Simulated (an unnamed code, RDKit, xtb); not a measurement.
# Isomers of C6H9FN+, a sample narrowed down, part 2 of 2

Which of a sample of isomers of C6H9FN+ (charge +1) is the most stable in the gas at 298.15 K, and what are its properties? The sample is small against all isomers, and the most stable one of this formula need not be in it.

xtb, the unnamed code and PySCF; isolated molecules. Earlier steps stand in the parts before.

### 6 Ranking at B3LYP-D3(BJ)/def2-SVP

```
label     spin  r2SCAN-D4/def2-SVP (kcal/mol)  B3LYP-D3(BJ)/def2-SVP, relaxed (kcal/mol)  time
c172a  singlet                            0.0                                        0.0  69 s
c719a  singlet                            7.9                                       11.1  21 s
c959a  singlet                           22.2                                       21.9  34 s
```

c172a: Bond lengths: C1–C2 1.444 Å, C3–C4 1.519 Å, C4–C5 1.501 Å, C4–C6 1.336 Å, C6–F7 1.342 Å, C2–N8 1.149 Å, C3–N8 1.441 Å, C1–H9 1.102 Å, C1–H10 1.103 Å, C1–H11 1.102 Å, C3–H12 1.100 Å, C3–H13 1.103 Å, C5–H14 1.103 Å, C5–H15 1.103 Å, C5–H16 1.099 Å, C6–H17 1.093 Å. Some angles: C1–C2–N8 179.6°, C3–C4–C5 117.5°, C3–C4–C6 119.3°, C5–C4–C6 123.2°, C4–C3–N8 112.1°, C4–C6–F7 120.8°, C2–N8–C3 174.5°, C2–C1–H9 109.5°, C2–C1–H10 108.8°, C2–C1–H11 109.6°.

c719a: Some bond lengths: C2–C3 1.455 Å, C3–C4 1.525 Å, C4–C5 1.489 Å, C4–C6 1.493 Å, C5–C6 1.520 Å, C4–F7 1.369 Å, C1–N8 1.426 Å, C2–N8 1.149 Å, C1–H9 1.100 Å, C1–H10 1.100 Å, C1–H11 1.100 Å, C3–H12 1.102 Å, C3–H13 1.105 Å, C5–H14 1.093 Å, C5–H15 1.093 Å, C6–H16 1.094 Å. Some angles: C2–C3–C4 110.3°, C3–C2–N8 177.4°, C3–C4–C5 121.1°, C3–C4–C6 122.9°, C3–C4–F7 108.9°, C5–C4–C6 61.3°, C5–C4–F7 118.4°, C6–C4–F7 117.7°, C4–C5–C6 59.5°, C4–C6–C5 59.2°.

c959a: Bond lengths: C1–C2 1.215 Å, C2–C3 1.415 Å, C3–C4 1.520 Å, C4–F7 1.363 Å, C3–N8 1.305 Å, C5–N8 1.471 Å, C6–N8 1.475 Å, C1–H9 1.080 Å, C4–H10 1.108 Å, C4–H11 1.101 Å, C5–H12 1.094 Å, C5–H13 1.099 Å, C5–H14 1.101 Å, C6–H15 1.100 Å, C6–H16 1.097 Å, C6–H17 1.092 Å. Some angles: C1–C2–C3 174.5°, C2–C3–C4 115.2°, C2–C3–N8 121.5°, C4–C3–N8 123.3°, C3–C4–F7 112.1°, C3–N8–C5 121.9°, C3–N8–C6 124.1°, C5–N8–C6 114.0°, C2–C1–H9 179.1°, C3–C4–H10 108.3°.

### 7 Vibrations and thermal terms

The lowest few in one piece go on as finalists. In this search the thermal terms come from GFN2-xTB at its own nearest minimum. The first, c172a:

start.xyz

```xyz
17
c172a
C     -0.663423    -0.563146    -3.799931
C     -0.165907    -0.753857    -2.457730
C      0.583019    -1.049598     0.000155
C      0.030767     0.077797     0.855908
C      0.981264     0.770097     1.789183
C     -1.268822     0.378337     0.780642
F     -2.077448    -0.274829    -0.068295
N      0.221644    -0.904357    -1.386809
H     -0.587469    -1.509932    -4.358850
H     -1.719069    -0.249440    -3.747205
H     -0.070222     0.214439    -4.307564
H      1.681827    -1.080818     0.038154
H      0.204356    -2.038964     0.308761
H      1.794376     1.267634     1.234288
H      1.447344     0.052233     2.484977
H      0.463250     1.530560     2.389521
H     -1.779931     1.149797     1.361398
```

On the command line:

```console
$ xtb start.xyz --gfn 2 --ohess tight --chrg 1
```

The log of the run, cut to the lines that bear on the results:

```text
[...]
         ::                     SUMMARY                     ::
         :::::::::::::::::::::::::::::::::::::::::::::::::::::
         :: total energy             -24.612826908410 Eh    ::
         :: gradient norm              0.000302250936 Eh/a0 ::
         :: HOMO-LUMO gap              3.088415459386 eV    ::
         ::.................................................::
         :: SCC energy               -25.005514150517 Eh    ::
         :: -> isotropic ES            0.106099954004 Eh    ::
         :: -> anisotropic ES         -0.019186494666 Eh    ::
         :: -> anisotropic XC          0.021439387736 Eh    ::
         :: -> dispersion             -0.009209827285 Eh    ::
         :: repulsion energy           0.392687242106 Eh    ::
         :: add. restraining           0.000000000000 Eh    ::
         :: total charge               1.000000000000 e     ::
         :::::::::::::::::::::::::::::::::::::::::::::::::::::
[...]
          | TOTAL ENERGY              -24.612826908408 Eh   |
          | TOTAL ENTHALPY            -24.467879447831 Eh   |
          | TOTAL FREE ENERGY         -24.514053305017 Eh   |
          | GRADIENT NORM               0.000302308160 Eh/α |
[...]
```

### 8 Zero-point energy and free-energy terms

As xtb prints them, at 298.15 K, with its own treatment of low modes:

```
label             SMILES     spin  lowest mode (cm⁻¹)  zero-point (kcal/mol)  G − E (kcal/mol)
c172a  CC#[N+]C/C(C)=C\F  singlet                  23                   84.1              62.0
c719a   C[N+]#CCC1(F)CC1  singlet                  17                   84.8              63.2
c959a  C#CC(CF)=[N+](C)C  singlet                  69                   84.9              63.4
```

### 9 The final energy

Single points at CCSD(T)/def2-SVP + MP2/def2-TZVPP - MP2/def2-SVP on the refined geometries decide the order.

c172a, CCSD(T)/def2-SVP:

input.yaml

```yaml
crystal:
  periodic: [false, false, false]
  atoms:
    - symbol: C
      position_ang: [-0.663423, -0.563146, -3.799931]
    - symbol: C
      position_ang: [-0.165907, -0.753857, -2.457730]
    - symbol: C
      position_ang: [0.583019, -1.049598, 0.000155]
    - symbol: C
      position_ang: [0.030767, 0.077797, 0.855908]
    - symbol: C
      position_ang: [0.981264, 0.770097, 1.789183]
    - symbol: C
      position_ang: [-1.268822, 0.378337, 0.780642]
    - symbol: F
      position_ang: [-2.077448, -0.274829, -0.068295]
    - symbol: "N"
      position_ang: [0.221644, -0.904357, -1.386809]
    - symbol: H
      position_ang: [-0.587469, -1.509932, -4.358850]
    - symbol: H
      position_ang: [-1.719069, -0.249440, -3.747205]
    - symbol: H
      position_ang: [-0.070222, 0.214439, -4.307564]
    - symbol: H
      position_ang: [1.681827, -1.080818, 0.038154]
    - symbol: H
      position_ang: [0.204356, -2.038964, 0.308761]
    - symbol: H
      position_ang: [1.794376, 1.267634, 1.234288]
    - symbol: H
      position_ang: [1.447344, 0.052233, 2.484977]
    - symbol: H
      position_ang: [0.463250, 1.530560, 2.389521]
    - symbol: H
      position_ang: [-1.779931, 1.149797, 1.361398]
basis:
  gaussian: {orbitals: def2-SVP}
correlation: {method: ccsd_t, frozen_orbitals: {H: 0, C: 1, F: 1, "N": 1}}
total_charge: 1
```

On the command line:

```console
$ dft run input.yaml --threads 4 --pin off --max-ram 7830MiB --events-out events.jsonl --progress --plain --runs-dir runs
```

The log of the run, cut to the lines that bear on the results:

```text
Warning: RAYON_NUM_THREADS=4 ignored (pool sized by the plan → 4); use --threads N
Functional definition: HF
  name "HF"
[...]
1622 factors; integrals over basis functions are off by at most 1.5e-3 eV
[...]
mean field -10497.28223469 eV, -385.7680068114 hartree, gradient 1.6e-6 eV, S^2 0.000000; 0 other end points of the search recorded, 0 dependent functions left out; unrestricted orbitals would lower it
8 core orbitals not correlated: weight in the atoms' cores, before any rotation towards them, 1.000 or more for the frozen orbitals, at most 0.000 for the correlated occupied ones
reference -10497.28223469 eV, -385.7680068114 hartree; 22, 22 occupied and 127, 127 virtual orbitals, 1622 factors
second order -31.04198477 eV of doubles, -0.00000000 eV of singles
cycle   1  -31.68708536 eV  change   -6.5e-1 eV  update   1.3e-1
[...]
cycle   9  -32.78275412 eV  change   -2.8e-5 eV  update   3.0e-5
perturbative correction -1.11744389 eV, -0.0410653054 hartree
Total energy: -10531.18243269 eV, -387.0138161096 hartree
```

Wall time 48 s (4 threads of Arm Neoverse V2, shared host); peak memory 1.7 GiB.

### 10 c172a at MP2/def2-TZVPP

input.yaml

```yaml
crystal:
  periodic: [false, false, false]
  atoms:
    - {symbol: C, position_ang: [-0.663423, -0.563146, -3.799931]}
    - {symbol: C, position_ang: [-0.165907, -0.753857, -2.457730]}
    - {symbol: C, position_ang: [0.583019, -1.049598, 0.000155]}
    - {symbol: C, position_ang: [0.030767, 0.077797, 0.855908]}
    - {symbol: C, position_ang: [0.981264, 0.770097, 1.789183]}
    - {symbol: C, position_ang: [-1.268822, 0.378337, 0.780642]}
    - {symbol: F, position_ang: [-2.077448, -0.274829, -0.068295]}
    - {symbol: N, position_ang: [0.221644, -0.904357, -1.386809]}
    - {symbol: H, position_ang: [-0.587469, -1.509932, -4.358850]}
    - {symbol: H, position_ang: [-1.719069, -0.249440, -3.747205]}
    - {symbol: H, position_ang: [-0.070222, 0.214439, -4.307564]}
    - {symbol: H, position_ang: [1.681827, -1.080818, 0.038154]}
    - {symbol: H, position_ang: [0.204356, -2.038964, 0.308761]}
    - {symbol: H, position_ang: [1.794376, 1.267634, 1.234288]}
    - {symbol: H, position_ang: [1.447344, 0.052233, 2.484977]}
    - {symbol: H, position_ang: [0.463250, 1.530560, 2.389521]}
    - {symbol: H, position_ang: [-1.779931, 1.149797, 1.361398]}
basis:
  gaussian:
    orbitals: def2-TZVPP
total_charge: 1
correlation:
  method: mp2
  frozen_orbitals: {H: 0, C: 1, F: 1, "N": 1}
```

On the command line:

```console
$ dft run input.yaml --threads 4 --pin off --max-ram 7830MiB --events-out events.jsonl --progress --plain --runs-dir runs
```

The log of the run, cut to the lines that bear on the results:

```text
Warning: RAYON_NUM_THREADS=4 ignored (pool sized by the plan → 4); use --threads N
Functional definition: HF
  name "HF"
[...]
2248 factors; integrals over basis functions are off by at most 1.1e-3 eV
[...]
mean field -10509.32783654 eV, -386.2106745147 hartree, gradient 1.3e-6 eV, S^2 0.000000; 0 other end points of the search recorded, 0 dependent functions left out
8 core orbitals not correlated: weight in the atoms' cores, before any rotation towards them, 1.000 or more for the frozen orbitals, at most 0.000 for the correlated occupied ones
reference -10509.32783654 eV, -386.2106745147 hartree; 22, 22 occupied and 344, 344 virtual orbitals, 2248 factors
second order -38.27005962 eV of doubles, -0.00000000 eV of singles
Total energy: -10547.59789616 eV, -387.6170732652 hartree
```

Run time: 12 s. Hardware: 4 threads of Arm Neoverse V2, shared host; peak memory 1.4 GiB.

### 11 c719a at CCSD(T)/def2-SVP

input.yaml

```yaml
crystal:
  periodic: [false, false, false]
  atoms:
    - {symbol: C, position_ang: [-0.793147, -1.723087, -3.539200]}
    - {symbol: C, position_ang: [0.091723, -1.182622, -1.181923]}
    - {symbol: C, position_ang: [0.525558, -0.846097, 0.165188]}
    - {symbol: C, position_ang: [-0.221434, 0.383042, 0.670866]}
    - {symbol: C, position_ang: [0.275133, 1.156366, 1.842546]}
    - {symbol: C, position_ang: [0.270835, 1.776115, 0.455011]}
    - {symbol: F, position_ang: [-1.567301, 0.159813, 0.561717]}
    - {symbol: N, position_ang: [-0.296763, -1.423742, -2.236105]}
    - {symbol: H, position_ang: [-0.668205, -0.835761, -4.176438]}
    - {symbol: H, position_ang: [-1.858013, -1.984933, -3.456026]}
    - {symbol: H, position_ang: [-0.223451, -2.569537, -3.949176]}
    - {symbol: H, position_ang: [1.616176, -0.689730, 0.152737]}
    - {symbol: H, position_ang: [0.312380, -1.724174, 0.802026]}
    - {symbol: H, position_ang: [-0.493244, 1.486654, 2.546330]}
    - {symbol: H, position_ang: [1.229777, 0.878905, 2.297775]}
    - {symbol: H, position_ang: [1.226783, 1.932975, -0.053084]}
    - {symbol: H, position_ang: [-0.495592, 2.525249, 0.240931]}
basis:
  gaussian: {orbitals: def2-SVP}
total_charge: 1
correlation: {method: ccsd_t, frozen_orbitals: {H: 0, C: 1, F: 1, "N": 1}}
```

On the command line:

```console
$ dft run input.yaml --threads 4 --pin off --max-ram 7830MiB --events-out events.jsonl --progress --plain --runs-dir runs
```

The log of the run, cut to the lines that bear on the results:

```text
Warning: RAYON_NUM_THREADS=4 ignored (pool sized by the plan → 4); use --threads N
Functional definition: HF
  name "HF"
[...]
1612 factors; integrals over basis functions are off by at most 1.3e-3 eV
[...]
mean field -10496.87555906 eV, -385.7530617577 hartree, gradient 1.8e-6 eV, S^2 0.000000; 0 other end points of the search recorded, 0 dependent functions left out
8 core orbitals not correlated: weight in the atoms' cores, before any rotation towards them, 1.000 or more for the frozen orbitals, at most 0.000 for the correlated occupied ones
reference -10496.87555906 eV, -385.7530617577 hartree; 22, 22 occupied and 127, 127 virtual orbitals, 1612 factors
second order -31.09246407 eV of doubles, -0.00000000 eV of singles
cycle   1  -31.73899406 eV  change   -6.5e-1 eV  update   1.3e-1
[...]
cycle   9  -32.78387620 eV  change   -1.7e-5 eV  update   2.0e-5
perturbative correction -1.08844034 eV, -0.0399994448 hartree
Total energy: -10530.74787560 eV, -386.9978464311 hartree
```

Run time: 47 s. Hardware: 4 threads of Arm Neoverse V2, shared host; peak memory 1.7 GiB.

For c172a, c959a the log finds that unrestricted Hartree-Fock orbitals lie lower, a sign to watch the closed-shell reference there.

### 12 The ranking

Energies in kcal/mol from c172a; G adds the thermal terms to the CCSD(T)/def2-SVP + MP2/def2-TZVPP - MP2/def2-SVP energy. The columns left of the relaxed level are at the tight-binding geometries.

```
label             SMILES     spin  GFN2-xTB  HF/STO-3G  r2SCAN-D4/def2-SVP  B3LYP-D3(BJ)/def2-SVP  HF/def2-SVP  MP2/def2-SVP  CCSD(T)/def2-SVP + MP2/def2-TZVPP - MP2/def2-SVP     G  share at equilibrium     T1
c172a  CC#[N+]C/C(C)=C\F  singlet       0.0        0.0                 0.0                    0.0          0.0           0.0                                               0.0   0.0               100.0 %  0.012
c719a   C[N+]#CCC1(F)CC1  singlet       5.9        2.7                 7.9                   11.1          9.4           8.2                                              10.4  11.6               < 0.1 %  0.011
c959a  C#CC(CF)=[N+](C)C  singlet      14.3       15.1                22.2                   21.9         25.7          22.9                                              20.7  22.1               < 0.1 %  0.014
```

Lowest found: c172a, `CC#[N+]C/C(C)=C\F`, a singlet. Bond lengths: C1–C2 1.444 Å, C3–C4 1.519 Å, C4–C5 1.501 Å, C4–C6 1.336 Å, C6–F7 1.342 Å, C2–N8 1.149 Å, C3–N8 1.441 Å, C1–H9 1.102 Å, C1–H10 1.103 Å, C1–H11 1.102 Å, C3–H12 1.100 Å, C3–H13 1.103 Å, C5–H14 1.103 Å, C5–H15 1.103 Å, C5–H16 1.099 Å, C6–H17 1.093 Å. Some angles: C1–C2–N8 179.6°, C3–C4–C5 117.5°, C3–C4–C6 119.3°, C5–C4–C6 123.2°, C4–C3–N8 112.1°, C4–C6–F7 120.8°, C2–N8–C3 174.5°, C2–C1–H9 109.5°, C2–C1–H10 108.8°, C2–C1–H11 109.6°.

```xyz
17

C    -0.6634   -0.5631   -3.7999
C    -0.1659   -0.7539   -2.4577
C     0.5830   -1.0496    0.0002
C     0.0308    0.0778    0.8559
C     0.9813    0.7701    1.7892
C    -1.2688    0.3783    0.7806
F    -2.0774   -0.2748   -0.0683
N     0.2216   -0.9044   -1.3868
H    -0.5875   -1.5099   -4.3589
H    -1.7191   -0.2494   -3.7472
H    -0.0702    0.2144   -4.3076
H     1.6818   -1.0808    0.0382
H     0.2044   -2.0390    0.3088
H     1.7944    1.2676    1.2343
H     1.4473    0.0522    2.4850
H     0.4632    1.5306    2.3895
H    -1.7799    1.1498    1.3614
```

### 13 Summary of results

What follows sums up all 2 parts.

```
                                 quantity                                                                     value
                   lowest structure found                                                CC#[N+]C/C(C)=C\F, singlet
                            next finalist                      C[N+]#CCC1(F)CC1, singlet, 11.6 kcal/mol higher in G
share at equilibrium, among the finalists                                                                   100.0 %
                                   funnel  16 starts, 15 minima at GFN2-xTB, 12 screening runs, 3 relaxed, 3 ranked
```

**Reading.** `CC#[N+]C/C(C)=C\F` comes out lowest. The margin of 11.6 kcal/mol over the next finalist is beyond the usual error of the last level; it says nothing of structures that weren't ranked. GFN2-xTB, HF/STO-3G, r2SCAN-D4/def2-SVP, B3LYP-D3(BJ)/def2-SVP, HF/def2-SVP and MP2/def2-SVP already put its bonding pattern lowest among the structures in one piece. One minimum inside the window was never screened. The search is not exhaustive (a finite list of starts, one conformer a finalist), so a lower isomer can't be ruled out. Only 7 drawn patterns were tried, so whole families of isomers are missing, and the result ranks this sample alone.
